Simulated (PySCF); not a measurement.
**Si2SbH6Cl (SMILES [SiH3][Sb]([SiH3])[Cl]) at 3 levels**

We compute a comparison of 3 runs (PBE/def2-SVP, PBE0/def2-SVP, CCSD(T)/3-21G) of Si2SbH6Cl. 

Program for the calculation: PySCF 2.14.0.

### 1 The system as given

The species is Si2SbH6Cl (10 atoms), meant as a singlet with charge 0. SMILES: `[SiH3][Sb]([SiH3])[Cl]`. The shape is that of a PBE0-D4/def2-TZVP optimisation.

Bond lengths: Si1–Sb2 2.579 Å, Sb2–Si3 2.579 Å, Sb2–Cl4 2.379 Å, Si1–H5 1.485 Å, Si1–H6 1.484 Å, Si1–H7 1.489 Å, Si3–H8 1.484 Å, Si3–H9 1.485 Å, Si3–H10 1.489 Å. Some angles: Si1–Sb2–Si3 89.8°, Si1–Sb2–Cl4 92.9°, Si3–Sb2–Cl4 92.9°, Sb2–Si1–H5 109.0°, Sb2–Si1–H6 110.6°, Sb2–Si1–H7 108.1°, Sb2–Si3–H8 110.7°, Sb2–Si3–H9 109.0°, Sb2–Si3–H10 108.1°, H5–Si1–H6 110.0°.

### 2 Energy and gradient at PBE/def2-SVP (core potential) (run 1)

Contents of calc.py:

```python
import pyscf.grad
from pyscf import gto, dft

mol = gto.M(
    atom=[
    ('Si', (-1.235300, 1.220600, -0.587800)),
    ('Sb', (0.494200, -0.443900, -1.531200)),
    ('Si', (1.468000, -0.756600, 0.836400)),
    ('Cl', (-0.981600, -2.295800, -1.300200)),
    ('H', (-2.302000, 1.434600, -1.598600)),
    ('H', (-1.825500, 0.703900, 0.672400)),
    ('H', (-0.540600, 2.511600, -0.329100)),
    ('H', (0.379600, -0.906700, 1.834500)),
    ('H', (2.336900, -1.960800, 0.846600)),
    ('H', (2.289400, 0.442000, 1.160100)),
],
    basis='def2-svp',
    ecp={'Sb': 'def2-svp'},
    max_memory=1860,
    verbose=3,
)

ks = dft.RKS(mol)
ks.xc = 'pbe'
ks.grids.level = 5
ks.conv_tol = 1e-10
ks.kernel()
if not ks.converged:
    ks = ks.newton().run(ks.mo_coeff, ks.mo_occ)

e_final = ks.e_tot
print('Final energy', e_final)
grad = ks.Gradients().kernel()
dip = ks.dip_moment()
pop, q = ks.mulliken_pop()
```

Run with:

```
$ OMP_NUM_THREADS=1 python calc.py
```

What it wrote:

```text
converged SCF energy = -1282.2382662158
Final energy -1282.2382662157986
[... 8 lines left out ...]
Dipole moment(X, Y, Z, Debye):  1.15880,  1.61436,  0.04068
[... 121 lines left out ...]
charge of    9H =     -0.03553
```

Wall time 72 s (1 thread of Intel Xeon at 2.70GHz, shared host); peak memory 1.1 GiB.

### 3 Energy and gradient at PBE0/def2-SVP (core potential) (run 2)

Contents of input.xyz:

```xyz
10

Si    -1.235300     1.220600    -0.587800
Sb     0.494200    -0.443900    -1.531200
Si     1.468000    -0.756600     0.836400
Cl    -0.981600    -2.295800    -1.300200
H     -2.302000     1.434600    -1.598600
H     -1.825500     0.703900     0.672400
H     -0.540600     2.511600    -0.329100
H      0.379600    -0.906700     1.834500
H      2.336900    -1.960800     0.846600
H      2.289400     0.442000     1.160100
```

Contents of input.py:

```python
import pyscf.grad
from pyscf import gto, dft

mol = gto.Mole()
mol.atom = 'input.xyz'
mol.charge = 0
mol.verbose = 3
mol.ecp = {'Sb': 'def2-svp'}
mol.basis = 'def2-svp'
mol.max_memory = 1860
mol.build()

mf = dft.RKS(mol, xc='pbe0')
mf.conv_tol = 1e-10
mf.grids.level = 5
mf.kernel()
if not mf.converged:
    mf = mf.newton().run(mf.mo_coeff, mf.mo_occ)

etot = mf.e_tot
print(f'total energy: {etot:.8f} hartree')
grad = mf.Gradients().kernel()
dip = mf.dip_moment()
pop, q = mf.mulliken_pop()
```

Run with:

```
$ OMP_NUM_THREADS=1 python input.py
```

What it wrote:

```text
converged SCF energy = -1282.35415207254
total energy: -1282.35415207 hartree
[... 8 lines left out ...]
Dipole moment(X, Y, Z, Debye):  1.24833,  1.81678,  0.15185
[... 121 lines left out ...]
charge of    9H =     -0.04511
```

It took 84 s on 1 thread of Intel Xeon at 2.70GHz, shared host; peak memory 1.1 GiB.

### 4 The energy at CCSD(T)/3-21G (run 3)

Contents of input.py:

```python
# [SiH3][Sb]([SiH3])[Cl]
from pyscf import gto, cc

molecule = gto.Mole()
molecule.atom = '''
Si    -1.235300     1.220600    -0.587800
Sb     0.494200    -0.443900    -1.531200
Si     1.468000    -0.756600     0.836400
Cl    -0.981600    -2.295800    -1.300200
H     -2.302000     1.434600    -1.598600
H     -1.825500     0.703900     0.672400
H     -0.540600     2.511600    -0.329100
H      0.379600    -0.906700     1.834500
H      2.336900    -1.960800     0.846600
H      2.289400     0.442000     1.160100
'''
molecule.basis = '3-21g'
molecule.verbose = 4
molecule.spin = 0
molecule.max_memory = 1860
molecule.build()

calc0 = molecule.RHF()
calc0.conv_tol = 1e-10
calc0.kernel()
if not calc0.converged:
    calc0 = calc0.newton().run(calc0.mo_coeff, calc0.mo_occ)

mycc = cc.CCSD(calc0, frozen=33)
mycc.kernel()
e_t = mycc.ccsd_t()
e_tot = mycc.e_tot + e_t
print('Final energy', e_tot)
calc0.analyze()
```

Run with:

```
$ OMP_NUM_THREADS=1 python input.py
```

What it wrote:

```text
PySCF version 2.14.0

[... 105 lines left out ...]
MO #2   energy= -163.974309896022  occ= 2
[... 15 lines left out ...]
MO #18  energy= -10.4804401023964  occ= 2
[... 15 lines left out ...]
MO #34  energy= -1.77308129194637  occ= 2
[... 15 lines left out ...]
MO #50  energy= -0.380606425467286 occ= 2
[... 15 lines left out ...]
MO #66  energy= 0.461374285916199  occ= 0
[... 15 lines left out ...]
MO #82  energy= 1.40022860765473   occ= 0
[... 95 lines left out ...]
Dipole moment(X, Y, Z, Debye):  1.88694,  3.02020,  0.60986
```

It took 11 s on 1 thread of Intel Xeon at 2.70GHz, shared host; peak memory 0.23 GiB.

### 5 All runs side by side

```tsv
run	level	task	core potential	integration grid	energy (Eh)	dipole moment (D) of the reference	HOMO energy (eV)	LUMO energy (eV)	wall time
1	PBE/def2-SVP (core potential)	gradient	def2-svp	5	-1282.238266	1.99	-6.05	-2.55	72 s
2	PBE0/def2-SVP (core potential)	gradient	def2-svp	5	-1282.354152	2.21	-7.10	-1.80	84 s
3	CCSD(T)/3-21G	energy	–	–	-7321.521501	3.61	-9.40	0.95	11 s
```

### 6 Outcome

| quantity | value |
| --- | --- |
| run 3: total energy | -7321.52150 Eh |
| run 3: dipole moment (Hartree–Fock density) | 3.61 D |
| run 3: HOMO energy (Hartree–Fock orbitals) | -9.40 eV |
| run 3: LUMO energy (Hartree–Fock orbitals) | 0.95 eV |
| run 3: HOMO–LUMO gap (Hartree–Fock orbitals) | 10.34 eV |
| run 3: correlation energy (33 core orbitals frozen) | -262.0 mEh |
| run 3: (T) correction | -4.78 mEh |
| run 3: T1 diagnostic | 0.009 |

What this shows: Totals of different functionals can't be ranked against each other. Some runs of one species differ in core potentials or relativity; totals across that change don't compare. In run 3 relativity is left out where basis or elements ask for it. All runs together took 2.8 min, the longest 84 s.
